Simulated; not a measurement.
# Fe3Bi: a trial structure relaxed, part 4 of 4

Aim: relax Fe3Bi from this start, BiF3 (D0_3) type (Fm-3m, No. 225), and see where it ends.

DFT PBE, scalar-relativistic, plane waves, PAW. Earlier steps stand in the parts before.

## Step 6: Changing settings: ecutwfc 25.7 Ry, hubbard.sites [{species: Fe, l: d, u_eff: 4.0}], hubbard.double_counting amf

Contents of input.yaml:

```yaml
crystal:
  lattice:
    - [0.0, 3.0982487959, 3.0982487959]
    - [3.0982487959, 0.0, 3.0982487959]
    - [3.0982487959, 3.0982487959, 0.0]
  atoms:
    - { symbol: Fe, position: [0.5, 0.5, 0.5], spin: 2.63 }
    - { symbol: Fe, position: [0.25, 0.25, 0.25], spin: 2.63 }
    - { symbol: Fe, position: [0.75, 0.75, 0.75], spin: 2.63 }
    - { symbol: Bi, position: [0.0, 0.0, 0.0] }
basis:
  ecutwfc: "25.7 Ry"
kpoints:
  mp_grid: { grid: [14, 14, 14] }
hamiltonian:
  xc: pbe
  hubbard: { sites: [{ species: Fe, l: d, u_eff: 4.0 }], double_counting: amf }
scf:
  occupations: { method: gaussian, width: 0.1 }
output:
  forces: true
  eigenvalues: true
  stress: true
magnetization:
  spin_polarized: true
```

Command:

```sh
dft run input.yaml --threads 1 --pin off --max-ram 2560MiB --backend cpu --events-out ev --progress --plain --runs-dir out
```

The log of the run:

```text
Warning: basis.ecutwfc = 349.6663132609458 eV is below the records' recommended 420 eV, and the density's cutoff is lower with it unless basis.ecutrho_ratio is high enough to keep the records' density cutoff: compare with a run at a higher cutoff
Warning: RAYON_NUM_THREADS=1 ignored (pool sized by the plan → 1); use --threads N
Fe: projections on atomic orbitals take those of the free atom [Ne] 3s2 3p6 3d6 4s2, of charge +0.00 (hamiltonian.pseudopotentials.projection_atoms); the dataset's partial waves leave at most 1.1e-6 of an orbital's norm unspanned inside its sphere
Bi: projections on atomic orbitals take those of the free atom [Xe 4f14] 5d10 6s2 6p3, of charge +0.00 (hamiltonian.pseudopotentials.projection_atoms); the dataset's partial waves leave at most 4.7e-5 of an orbital's norm unspanned inside its sphere
Engine: dft, aarch64-unknown-linux-gnu
Pseudopotentials: kind: paw
Pseudopotential: Fe, paw, valence charge 16, recommended cutoff 420 eV (normal), Fe.paw
Pseudopotential: Bi, paw, valence charge 15, recommended cutoff 420 eV (normal), Bi.paw
Functional definition: PBE
  parameter kappa = 0.804
  parameter beta = 0.06672455060314922
  exchange = pbe_x(kappa = kappa, mu = beta*pi^2/3)
  correlation = pbe_c(beta = beta)
Crystal: 4 atoms, lattice volume = 59.481 Å³
Basis set: ecut = 349.6663132609458 eV, 893 PW (Γ), exchange–correlation on 54×54×54 points (8 copies of the dense FFT grid, shifted against one another)
Bands: 43, of which v1, the nominal top of the filled ones, is band 32 counted from 1 (31 counted from 0)
Symmetry: 48 space group operations
Space group: Fm-3m (ITA 225), of the structure as read, at distance tolerance 3.9e-5 Å
Magnetic group: BNS 225.116 (UNI 1618), of the structure as read, at distance tolerance 3.9e-5 Å
k-points: 104 of 2744
Non-local potential: Fe, projectors of the file, l = 0: 3, l = 1: 2, l = 2: 3, l = 3: 1
Non-local potential: Bi, projectors of the file, l = 0: 2, l = 1: 2, l = 2: 2, l = 3: 2
PAW form: soft (Blöchl's): semilocal exchange-correlation on the pseudo side does not see the compensation charge
PAW one-centre angular grid: Fe, 590 points (default); XC on 64 Gauss nodes
PAW one-centre angular grid: Bi, 590 points (default); XC on 64 Gauss nodes
Initial density: superposition of atomic densities (chi_scale 0.1, normalization cell)
Starting moments: Σ|m| = 7.89 μB on 3 of 4 sites
Initial wavefunctions: pseudopotential atomic-orbital guess
Functional: x = pbe(κ = 0.804, μ = 0.2195149727645171), c = pbe(β = 0.06672455060314922)
SCF iter   1: F=—  HF=-25836.590497 eV  |F-HF|=—  |Δ(HF+E_count)|=         —  Δρ=6.98e-2 (↑3.13e-2 ↓6.98e-2)  dr2=5.35e0  dr2_m=6.49e-1  M=6.854 μB ∫|m|=7.047 μB  β_m=0.30  ethr=3.10e-3  ⟨swp⟩=5.9  Hψ=30728  notcnv=0  defer=54
preconditioner: auto → Kerker (q_TF=auto, 2.755 Å⁻¹)  [metal: Δε(μ)=0.001 eV  Ē_g=12.192 eV  σ=0.100 eV  W_gap=0.01  n_scr=14 (ndim 8)  ℏωp=30.1 eV  f_vac=0.000  D(μ)=4.04/eV (n_scr^D=50)]
spin=Collinear: Kerker preconditioning applied to the charge; magnetization (m = ρ↑ − ρ↓) channel mixes plain (no charge-response kernel on spin).
SCF iter   2: F=—  HF=-25836.595819 eV  |F-HF|=—  |Δ(HF+E_count)|=   5.32e-3  Δρ=5.40e-2 (↑3.37e-2 ↓5.40e-2)  dr2=4.65e0  dr2_m=1.55e-1  M=7.147 μB ∫|m|=7.320 μB  β_m=0.30  ethr=3.10e-3  ⟨swp⟩=2.0  Hψ=13455  notcnv=0  defer=725
SCF iter   3: F=—  HF=-25836.693474 eV  |F-HF|=—  |Δ(HF+E_count)|=   9.77e-2  Δρ=4.23e-2 (↑1.53e-2 ↓4.23e-2)  dr2=1.53e0  dr2_m=2.59e-1  M=6.896 μB ∫|m|=7.170 μB  β_m=0.30  ethr=3.10e-3  ⟨swp⟩=2.1  Hψ=10869  notcnv=0  defer=726
SCF iter   4: F=—  HF=-25836.716086 eV  |F-HF|=—  |Δ(HF+E_count)|=   2.26e-2  Δρ=1.75e-2 (↑1.24e-2 ↓1.75e-2)  dr2=2.98e-1  dr2_m=7.03e-2  M=6.972 μB ∫|m|=7.253 μB  β_m=0.30  ethr=2.43e-3  ⟨swp⟩=2.0  Hψ=12180  notcnv=0  defer=720
SCF iter   5: F=—  HF=-25836.775253 eV  |F-HF|=—  |Δ(HF+E_count)|=   5.92e-2  Δρ=1.09e-2 (↑1.09e-2 ↓8.78e-3)  dr2=3.86e-2  dr2_m=4.43e-2  M=7.009 μB ∫|m|=7.300 μB  β_m=1.00  ethr=4.73e-4  ⟨swp⟩=2.3  Hψ=14014  notcnv=0  defer=720
SCF iter   6: F=—  HF=-25836.887123 eV  |F-HF|=—  |Δ(HF+E_count)|=   1.12e-1  Δρ=3.55e-3 (↑2.92e-3 ↓3.55e-3)  dr2=1.02e-2  dr2_m=2.98e-3  M=6.917 μB ∫|m|=7.283 μB  β_m=0.30  ethr=6.13e-5  ⟨swp⟩=2.0  Hψ=16994  notcnv=0  defer=710
SCF iter   7: F=—  HF=-25836.953054 eV  |F-HF|=—  |Δ(HF+E_count)|=   6.59e-2  Δρ=6.30e-3 (↑4.13e-3 ↓6.30e-3)  dr2=8.11e-3  dr2_m=1.28e-2  M=6.826 μB ∫|m|=7.197 μB  β_m=0.30  ethr=1.61e-5  ⟨swp⟩=2.2  Hψ=14799  notcnv=0  defer=694
SCF iter   8: F=—  HF=-25837.006592 eV  |F-HF|=—  |Δ(HF+E_count)|=   5.35e-2  Δρ=6.78e-3 (↑4.53e-3 ↓6.78e-3)  dr2=1.99e-3  dr2_m=1.68e-2  M=6.777 μB ∫|m|=7.138 μB  β_m=0.30  ethr=1.29e-5  ⟨swp⟩=2.0  Hψ=9790  notcnv=0  defer=692
SCF iter   9: F=—  HF=-25837.054409 eV  |F-HF|=—  |Δ(HF+E_count)|=   4.78e-2  Δρ=7.97e-3 (↑5.76e-3 ↓7.97e-3)  dr2=6.30e-3  dr2_m=2.38e-2  M=6.719 μB ∫|m|=7.068 μB  β_m=0.30  ethr=3.15e-6  ⟨swp⟩=2.1  Hψ=12200  notcnv=0  defer=688
SCF iter  10: F=—  HF=-25837.101243 eV  |F-HF|=—  |Δ(HF+E_count)|=   4.68e-2  Δρ=9.98e-3 (↑6.66e-3 ↓9.98e-3)  dr2=5.71e-3  dr2_m=3.56e-2  M=6.642 μB ∫|m|=6.978 μB  β_m=0.30  ethr=3.15e-6  ⟨swp⟩=1.9  Hψ=10449  notcnv=0  defer=688
SCF iter  11: F=—  HF=-25837.155281 eV  |F-HF|=—  |Δ(HF+E_count)|=   5.40e-2  Δρ=1.64e-2 (↑5.99e-3 ↓1.64e-2)  dr2=4.54e-2  dr2_m=5.91e-2  M=6.526 μB ∫|m|=6.850 μB  β_m=0.30  ethr=3.15e-6  ⟨swp⟩=2.2  Hψ=13062  notcnv=0  defer=688
SCF iter  12: F=—  HF=-25837.223161 eV  |F-HF|=—  |Δ(HF+E_count)|=   6.79e-2  Δρ=1.99e-2 (↑6.71e-3 ↓1.99e-2)  dr2=8.45e-2  dr2_m=8.11e-2  M=6.430 μB ∫|m|=6.728 μB  β_m=0.30  ethr=3.15e-6  ⟨swp⟩=2.1  Hψ=12303  notcnv=0  defer=684
SCF iter  13: F=—  HF=-25837.314650 eV  |F-HF|=—  |Δ(HF+E_count)|=   9.15e-2  Δρ=2.45e-2 (↑6.62e-3 ↓2.45e-2)  dr2=1.73e-1  dr2_m=9.91e-2  M=6.349 μB ∫|m|=6.611 μB  β_m=0.30  ethr=3.15e-6  ⟨swp⟩=2.4  Hψ=14183  notcnv=0  defer=680
SCF iter  14: F=—  HF=-25837.426324 eV  |F-HF|=—  |Δ(HF+E_count)|=   1.12e-1  Δρ=2.60e-2 (↑6.17e-3 ↓2.60e-2)  dr2=2.16e-1  dr2_m=9.42e-2  M=6.312 μB ∫|m|=6.531 μB  β_m=0.30  ethr=3.15e-6  ⟨swp⟩=2.1  Hψ=13552  notcnv=0  defer=674
SCF iter  15: F=—  HF=-25837.540410 eV  |F-HF|=—  |Δ(HF+E_count)|=   1.14e-1  Δρ=2.67e-2 (↑7.06e-3 ↓2.67e-2)  dr2=2.61e-1  dr2_m=7.63e-2  M=6.295 μB ∫|m|=6.476 μB  β_m=0.30  ethr=3.15e-6  ⟨swp⟩=2.1  Hψ=13920  notcnv=0  defer=675
SCF iter  16: F=—  HF=-25837.639514 eV  |F-HF|=—  |Δ(HF+E_count)|=   9.91e-2  Δρ=2.57e-2 (↑7.25e-3 ↓2.57e-2)  dr2=2.67e-1  dr2_m=6.27e-2  M=6.275 μB ∫|m|=6.423 μB  β_m=0.30  ethr=3.15e-6  ⟨swp⟩=2.1  Hψ=14498  notcnv=0  defer=664
Mixer restart at iter 16: flushing history
spin-set hold released at iteration 16 (site moments' squared step at or under half its running peak, from the soft ceiling on): the magnetisation degrees of freedom join the quasi-Newton model from the next iteration; the mixer history was flushed
SCF iter  17: F=—  HF=-25837.697970 eV  |F-HF|=—  |Δ(HF+E_count)|=   5.85e-2  Δρ=1.90e-2 (↑1.07e-2 ↓1.90e-2)  dr2=1.13e-1  dr2_m=6.91e-2  M=6.226 μB ∫|m|=6.343 μB  β_m=0.49  ethr=3.15e-6  ⟨swp⟩=2.8  Hψ=18101  notcnv=0  defer=664
SCF iter  18: F=—  HF=-25837.794344 eV  |F-HF|=—  |Δ(HF+E_count)|=   9.64e-2  Δρ=1.78e-2 (↑1.19e-2 ↓1.78e-2)  dr2=1.93e-1  dr2_m=6.23e-2  M=6.163 μB ∫|m|=6.250 μB  β_m=0.47  ethr=3.15e-6  ⟨swp⟩=2.5  Hψ=18200  notcnv=0  defer=670
SCF iter  19: F=—  HF=-25837.937149 eV  |F-HF|=—  |Δ(HF+E_count)|=   1.43e-1  Δρ=2.68e-2 (↑9.23e-3 ↓2.68e-2)  dr2=3.45e-1  dr2_m=1.27e-1  M=5.791 μB ∫|m|=5.865 μB  β_m=0.10  ethr=3.15e-6  ⟨swp⟩=3.1  Hψ=19035  notcnv=0  defer=659
SCF iter  20: F=—  HF=-25837.951610 eV  |F-HF|=—  |Δ(HF+E_count)|=   1.45e-2  Δρ=1.93e-2 (↑1.53e-2 ↓1.93e-2)  dr2=2.20e-2  dr2_m=1.61e-1  M=5.629 μB ∫|m|=5.696 μB  β_m=0.66  ethr=3.15e-6  ⟨swp⟩=2.5  Hψ=18308  notcnv=0  defer=656
SCF iter  21: F=—  HF=-25837.957801 eV  |F-HF|=—  |Δ(HF+E_count)|=   6.19e-3  Δρ=2.36e-2 (↑2.36e-2 ↓2.24e-2)  dr2=1.03e-1  dr2_m=2.62e-1  M=5.597 μB ∫|m|=5.666 μB  β_m=0.10  ethr=3.15e-6  ⟨swp⟩=2.3  Hψ=16651  notcnv=0  defer=653
SCF iter  22: F=—  HF=-25837.990586 eV  |F-HF|=—  |Δ(HF+E_count)|=   3.28e-2  Δρ=2.45e-2 (↑2.45e-2 ↓2.24e-2)  dr2=7.55e-2  dr2_m=2.67e-1  M=5.401 μB ∫|m|=5.477 μB  β_m=0.86  ethr=3.15e-6  ⟨swp⟩=2.0  Hψ=15011  notcnv=0  defer=651
SCF iter  23: F=—  HF=-25838.157292 eV  |F-HF|=—  |Δ(HF+E_count)|=   1.67e-1  Δρ=2.99e-2 (↑2.99e-2 ↓2.20e-2)  dr2=7.50e-2  dr2_m=3.44e-1  M=4.544 μB ∫|m|=4.710 μB  β_m=0.72  ethr=3.15e-6  ⟨swp⟩=3.3  Hψ=19809  notcnv=0  defer=643
SCF iter  24: F=—  HF=-25838.345064 eV  |F-HF|=—  |Δ(HF+E_count)|=   1.88e-1  Δρ=1.99e-2 (↑1.99e-2 ↓1.42e-2)  dr2=1.36e-1  dr2_m=1.36e-1  M=4.129 μB ∫|m|=4.393 μB  β_m=0.07  ethr=3.15e-6  ⟨swp⟩=2.7  Hψ=18828  notcnv=0  defer=634
SCF iter  25: F=—  HF=-25838.304758 eV  |F-HF|=—  |Δ(HF+E_count)|=   4.03e-2  Δρ=1.73e-2 (↑1.37e-2 ↓1.73e-2)  dr2=5.88e-2  dr2_m=1.03e-1  M=4.072 μB ∫|m|=4.350 μB  β_m=0.29  ethr=3.15e-6  ⟨swp⟩=3.1  Hψ=18794  notcnv=0  defer=649
SCF iter  26: F=—  HF=-25838.273148 eV  |F-HF|=—  |Δ(HF+E_count)|=   3.16e-2  Δρ=2.27e-2 (↑1.75e-2 ↓2.27e-2)  dr2=7.93e-2  dr2_m=2.13e-1  M=3.361 μB ∫|m|=4.021 μB  β_m=0.41  ethr=3.15e-6  ⟨swp⟩=3.3  Hψ=20982  notcnv=0  defer=640
SCF iter  27: F=—  HF=-25838.363430 eV  |F-HF|=—  |Δ(HF+E_count)|=   9.03e-2  Δρ=1.69e-2 (↑1.69e-2 ↓1.36e-2)  dr2=1.65e-1  dr2_m=8.98e-2  M=4.075 μB ∫|m|=4.348 μB  β_m=0.71  ethr=3.15e-6  ⟨swp⟩=3.7  Hψ=20565  notcnv=0  defer=679
SCF iter  28: F=—  HF=-25838.377294 eV  |F-HF|=—  |Δ(HF+E_count)|=   1.39e-2  Δρ=1.20e-2 (↑1.20e-2 ↓1.19e-2)  dr2=1.06e-1  dr2_m=5.37e-2  M=3.986 μB ∫|m|=4.287 μB  β_m=0.51  ethr=3.15e-6  ⟨swp⟩=2.1  Hψ=13216  notcnv=0  defer=670
SCF iter  29: F=—  HF=-25838.395171 eV  |F-HF|=—  |Δ(HF+E_count)|=   1.79e-2  Δρ=5.87e-3 (↑3.70e-3 ↓5.87e-3)  dr2=9.99e-3  dr2_m=1.15e-2  M=3.554 μB ∫|m|=4.065 μB  β_m=0.46  ethr=3.15e-6  ⟨swp⟩=3.0  Hψ=18007  notcnv=0  defer=670
SCF iter  30: F=—  HF=-25838.403541 eV  |F-HF|=—  |Δ(HF+E_count)|=   8.37e-3  Δρ=2.41e-3 (↑1.47e-3 ↓2.41e-3)  dr2=4.57e-3  dr2_m=1.39e-3  M=3.630 μB ∫|m|=4.098 μB  β_m=0.49  ethr=3.15e-6  ⟨swp⟩=2.0  Hψ=15011  notcnv=0  defer=662
SCF iter  31: F=—  HF=-25838.404651 eV  |F-HF|=—  |Δ(HF+E_count)|=   1.11e-3  Δρ=6.02e-4 (↑2.07e-4 ↓6.02e-4)  dr2=2.37e-4  dr2_m=7.05e-5  M=3.660 μB ∫|m|=4.108 μB  β_m=0.54  ethr=3.15e-6  ⟨swp⟩=2.0  Hψ=9418  notcnv=0  defer=662
SCF iter  32: F=—  HF=-25838.404737 eV  |F-HF|=—  |Δ(HF+E_count)|=   8.56e-5  Δρ=1.23e-4 (↑7.23e-5 ↓1.23e-4)  dr2=5.13e-6  dr2_m=4.15e-6  M=3.666 μB ∫|m|=4.109 μB  β_m=0.77  ethr=3.77e-7  ⟨swp⟩=2.0  Hψ=9009  notcnv=0  defer=662
SCF iter  33: F=—  HF=-25838.404735 eV  |F-HF|=—  |Δ(HF+E_count)|=   1.17e-6  Δρ=3.86e-5 (↑3.86e-5 ↓3.15e-5)  dr2=1.56e-6  dr2_m=1.51e-7  M=3.668 μB ∫|m|=4.109 μB  β_m=0.83  ethr=8.14e-9  ⟨swp⟩=2.1  Hψ=12675  notcnv=0  defer=662
SCF iter  34: F=—  HF=-25838.404736 eV  |F-HF|=—  |Δ(HF+E_count)|=   3.78e-7  Δρ=2.41e-5 (↑2.41e-5 ↓1.59e-5)  dr2=6.23e-7  dr2_m=5.03e-8  M=3.668 μB ∫|m|=4.109 μB  β_m=0.76  ethr=2.48e-9  ⟨swp⟩=2.0  Hψ=11128  notcnv=0  defer=662
SCF iter  35: F=-25838.404736 eV  HF=-25838.404736 eV  |F-HF|=5.24e-9  |Δ(HF+E_count)|=   3.10e-8  Δρ=4.54e-6 (↑2.24e-6 ↓4.54e-6)  dr2=1.28e-8  dr2_m=4.66e-9  M=3.667 μB ∫|m|=4.108 μB  ethr=1.59e-10  ⟨swp⟩=9.0  Hψ=38036  notcnv=0
SCF 1 converged in 35 iterations: F = -25838.404736 eV  dr2 = 1.28e-8
Symmetry: 8 space group operations
k-points: 244 of 2744 (time reversal used)
Initial density: read from a saved state, or passed on in memory by an earlier SCF of this step, an earlier step, the calling program or the single point that the run made first
Starting moments: Σ|m| = 7.89 μB on 3 of 4 sites; this step starts from the density that it was given
Initial wavefunctions: those read from a saved state, or passed on in memory by an earlier step or the calling program
iter 1 solved again at ethr=2.02e-11 eV; its pass at ethr=1.59e-6 eV (dr2=1.27e-8 eV) is discarded
SCF iter   1: F=—  HF=-25838.404736 eV  |F-HF|=—  |Δ(HF+E_count)|=         —  Δρ=4.54e-6 (↑2.24e-6 ↓4.54e-6)  dr2=1.27e-8  dr2_m=4.66e-9  M=3.667 μB ∫|m|=4.108 μB  ethr=2.02e-11  ⟨swp⟩=1.0  Hψ=90765  notcnv=0
preconditioner: auto → Kerker (q_TF=auto, 2.755 Å⁻¹)  [metal: Δε(μ)=0.001 eV  Ē_g=13.219 eV  σ=0.100 eV  W_gap=0.00  n_scr=14 (ndim 8)  ℏωp=30.1 eV  f_vac=0.000  D(μ)=2.64/eV (n_scr^D=14)]
spin=Collinear: Kerker preconditioning applied to the charge; magnetization (m = ρ↑ − ρ↓) channel mixes plain (no charge-response kernel on spin).
SCF iter   2: F=—  HF=-25838.404736 eV  |F-HF|=—  |Δ(HF+E_count)|=   2.70e-8  Δρ=1.23e-5 (↑1.23e-5 ↓3.74e-6)  dr2=1.54e-7  dr2_m=1.08e-8  M=3.667 μB ∫|m|=4.108 μB  β_m=0.30  ethr=2.02e-11  ⟨swp⟩=4.3  Hψ=49241  notcnv=0
SCF iter   3: F=-25838.404736 eV  HF=-25838.404736 eV  |F-HF|=2.95e-8  |Δ(HF+E_count)|=   1.80e-8  Δρ=5.76e-6 (↑5.76e-6 ↓2.80e-6)  dr2=3.11e-8  dr2_m=3.62e-9  M=3.667 μB ∫|m|=4.108 μB  ethr=2.02e-11  ⟨swp⟩=1.0  Hψ=63279  notcnv=0
SCF 2 converged in 3 iterations: F = -25838.404736 eV  dr2 = 3.11e-8
Symmetry: 12 space group operations
k-points: 288 of 2744
iter 1 solved again at ethr=2.02e-11 eV; its pass at ethr=1.59e-6 eV (dr2=1.27e-8 eV) is discarded
SCF iter   1: F=—  HF=-25838.404736 eV  |F-HF|=—  |Δ(HF+E_count)|=         —  Δρ=4.54e-6 (↑2.24e-6 ↓4.54e-6)  dr2=1.27e-8  dr2_m=4.66e-9  M=3.667 μB ∫|m|=4.108 μB  ethr=2.02e-11  ⟨swp⟩=1.0  Hψ=107234  notcnv=0
spin=Collinear: Kerker preconditioning applied to the charge; magnetization (m = ρ↑ − ρ↓) channel mixes plain (no charge-response kernel on spin).
SCF iter   2: F=—  HF=-25838.404736 eV  |F-HF|=—  |Δ(HF+E_count)|=   2.70e-8  Δρ=1.23e-5 (↑1.23e-5 ↓3.74e-6)  dr2=1.54e-7  dr2_m=1.08e-8  M=3.667 μB ∫|m|=4.108 μB  β_m=0.30  ethr=2.02e-11  ⟨swp⟩=4.3  Hψ=58104  notcnv=0
SCF iter   3: F=-25838.404736 eV  HF=-25838.404736 eV  |F-HF|=2.95e-8  |Δ(HF+E_count)|=   1.80e-8  Δρ=5.76e-6 (↑5.76e-6 ↓2.80e-6)  dr2=3.11e-8  dr2_m=3.62e-9  M=3.667 μB ∫|m|=4.108 μB  ethr=2.02e-11  ⟨swp⟩=1.0  Hψ=74670  notcnv=0
SCF 3 converged in 3 iterations: F = -25838.404736 eV  dr2 = 3.11e-8
SCF converged after 35 iterations
Magnetization: 3.6674 μB (33.3337 up, 29.6663 down)
Absolute magnetization: 4.5656 μB (∫|ρ↑−ρ↓|, with the PAW one-centre terms)
Spin contamination: 2.0411 ħ² per cell (⟨S²⟩ above its minimum at these occupations)
Per-site moments (μB) at R_I (Å): [(0.9668286953142384, 1.1068043928537539), (1.1347815168044457, 1.1068043928537539), (1.134781516804445, 1.1068043928537539), (0.004251721329081423, 1.1068043928537539)]
Free energy (F): -25838.404736 eV
Harris-Foulkes:  -25838.404736 eV  (|F-HF|=5.24e-9)
Internal energy: -25838.391554 eV  (E = F + TS)
E sigma→0 (E₀):  -25838.398145 eV
Entropy (-TS):   -0.013182 eV (-3.296 meV/atom)
Fermi energy:    17.715741 eV
--- Per-component energies (eV) ---
  E_band       = -689.882471
  E_kinetic    = 1358.162681
  E_local      = -8043.460826  (includes V_loc(G=0)·N_el)
  E_nonlocal   = 1242.968832
  E_hartree    = 3286.251516
  E_xc         = -501.055776
  E_vxc        = -594.823592  (∫ρ·V_xc dr)
  E_hubbard    = -5.937575  (on-site DFT+U / exact-exchange correction)
  E_vhub       = -11.874947  (the Hubbard potential's part of the band-sum identity)
  E_paw        = -14780.670597  (= ΣΔE_a)
  E_vpaw       = -1213.356899  (= ΣTr[D̂ρ^β])
  E_aug_tail   = 0.004032  (compensation charges beyond the density's cutoff)
  E_ewald      = -8394.653841
  E_smearing   = -0.013182  (= −TS)
  E_closure    = -0.000000  (closes the sum)
  Σ components = -25838.404736   (vs F -25838.404736, Δ=0.00e0)
DFT+U double counting: amf (around mean field; hamiltonian.hubbard.double_counting)
--- Forces (eV/Å), atoms counted from 1 ---
  atom   1  Fe     0.00000000    -0.00000000     0.00000000
  atom   2  Fe    -0.00000000     0.00000000    -0.00000000
  atom   3  Fe     0.00000000     0.00000000    -0.00000000
  atom   4  Bi    -0.00000000     0.00000000    -0.00000000
  max |Σ_I F_I| component: 2.31e-18 eV/Å
--- Stress (GPa, compression-positive) ---
       12.053966       0.000000      -0.000000
        0.000000      12.053966      -0.000000
       -0.000000       0.000000      12.053966
  P = ⅓ Tr σ = 12.0540 GPa (120.540 kbar)
--- Band table (eV; the first three rows and the last of 208) ---
  k-point 0 ↑: bands = ["-69.7967", "-69.5585", "-69.5548", "-35.8937", "-35.8937", "-35.8937", "-35.6871", "-35.6871", "-35.6871", "-35.6573", "-35.6573", "-35.6573", "-5.5173", "-5.5173", "-5.5173", "-5.4655", "-5.4655", "4.1540", "13.1064", "13.1064", "13.8704", "13.8704", "13.8704", "15.3743", "15.3743", "15.7560", "15.7560", "16.0318", "16.0318", "16.0318", "16.8492", "17.6540", "17.6540", "17.6540", "20.5611", "20.5611", "20.5611", "22.1603", "22.1603", "22.1603", "23.2547", "23.4080", "23.4080"]
  k-point 1 ↑: bands = ["-69.7966", "-69.5585", "-69.5548", "-35.8939", "-35.8939", "-35.8938", "-35.6867", "-35.6867", "-35.6864", "-35.6582", "-35.6576", "-35.6576", "-5.5175", "-5.5169", "-5.5169", "-5.4651", "-5.4651", "4.2015", "13.0632", "13.0632", "13.6201", "13.9400", "13.9400", "15.3766", "15.3766", "15.6381", "15.6381", "15.9963", "16.1267", "16.1267", "17.0682", "17.5402", "17.6327", "17.6327", "20.5233", "20.5233", "20.5365", "21.7600", "22.1132", "22.1132", "23.3335", "23.4913", "23.4913"]
  k-point 2 ↑: bands = ["-69.7964", "-69.5584", "-69.5549", "-35.8946", "-35.8946", "-35.8939", "-35.6857", "-35.6857", "-35.6841", "-35.6610", "-35.6582", "-35.6582", "-5.5179", "-5.5158", "-5.5158", "-5.4641", "-5.4641", "4.3401", "12.9709", "12.9709", "13.0280", "14.1013", "14.1013", "15.3788", "15.3788", "15.4502", "15.4502", "15.8918", "16.2636", "16.2636", "17.2613", "17.5695", "17.5695", "17.5952", "20.1381", "20.4322", "20.4322", "21.6787", "21.9405", "21.9405", "23.3847", "23.7885", "23.7885"]
  k-point 103 ↓: bands = ["-68.7498", "-68.3268", "-68.3267", "-34.8628", "-34.8583", "-34.8558", "-34.4778", "-34.4668", "-34.4599", "-34.4568", "-34.4502", "-34.4495", "-5.5176", "-5.5111", "-5.5000", "-5.4662", "-5.4525", "5.7775", "11.9056", "12.3290", "13.0453", "13.9891", "14.2722", "14.4963", "14.6780", "15.3254", "15.4723", "15.6286", "15.8093", "16.4212", "19.1319", "19.2245", "19.7993", "20.1274", "21.0970", "21.0980", "21.2674", "23.3628", "23.4641", "24.5741", "27.7854", "28.1458", "29.6866"]
Occupation matrices written to <dir>
```

Wall time 3.5 min (1 thread of Arm Neoverse V1, shared host); peak memory 1.2 GiB.

| run | ending | energy change | pressure (GPa) | gap (eV) | abs. moment (μB) | force (eV/Å) | cycles | time |
| --- | --- | --- | --- | --- | --- | --- | --- | --- |
| step 5 | converged | 0 | 0.0 | 0.00 | 7.59 | 0.00 | - | 2.1 min |
| variant | converged | -534.0 meV/atom (U changed: no physical gain or loss) | 12.1 | 0.00 | 4.57 | 0.00 | 35 | 3.5 min |

Changing the cutoff and Hubbard U moves the energy by -534.0 meV/atom, and the pressure goes from 0.0 to 12.1 GPa and the absolute moment goes from 7.59 to 4.57 μB. The U term adds an energy of its own, so the shift says nothing about which run is better. The log warns that the cutoff is under what these potentials recommend, so the shift holds truncation error.

## Step 7: Results

The summary covers parts 1 to 4. Changes of volume or cell count from the first structure of part 1.

Formation energies count from the elements, computed with the same settings in runs not shown here.

| quantity | value |
| --- | --- |
| cell (conventional) | a = 6.196 Å, b = 6.196 Å, c = 6.196 Å, α = 90.00°, β = 90.00°, γ = 90.00° |
| space group | Fm-3m (No. 225) |
| volume | 14.87 Å³/atom |
| gap on the mesh | none (metal) |
| formation energy from the elements | +0.436 eV/atom |
| largest moment | 2.79 μB |

What this shows: The space group stayed Fm-3m, and from the first guess the volume went from 18.11 to 14.87 Å³/atom. The formation energy of +0.44 eV/atom is positive, so the elements lie lower than this structure; another structure of the compound can lie lower. The runs treat Bi without spin-orbit coupling.
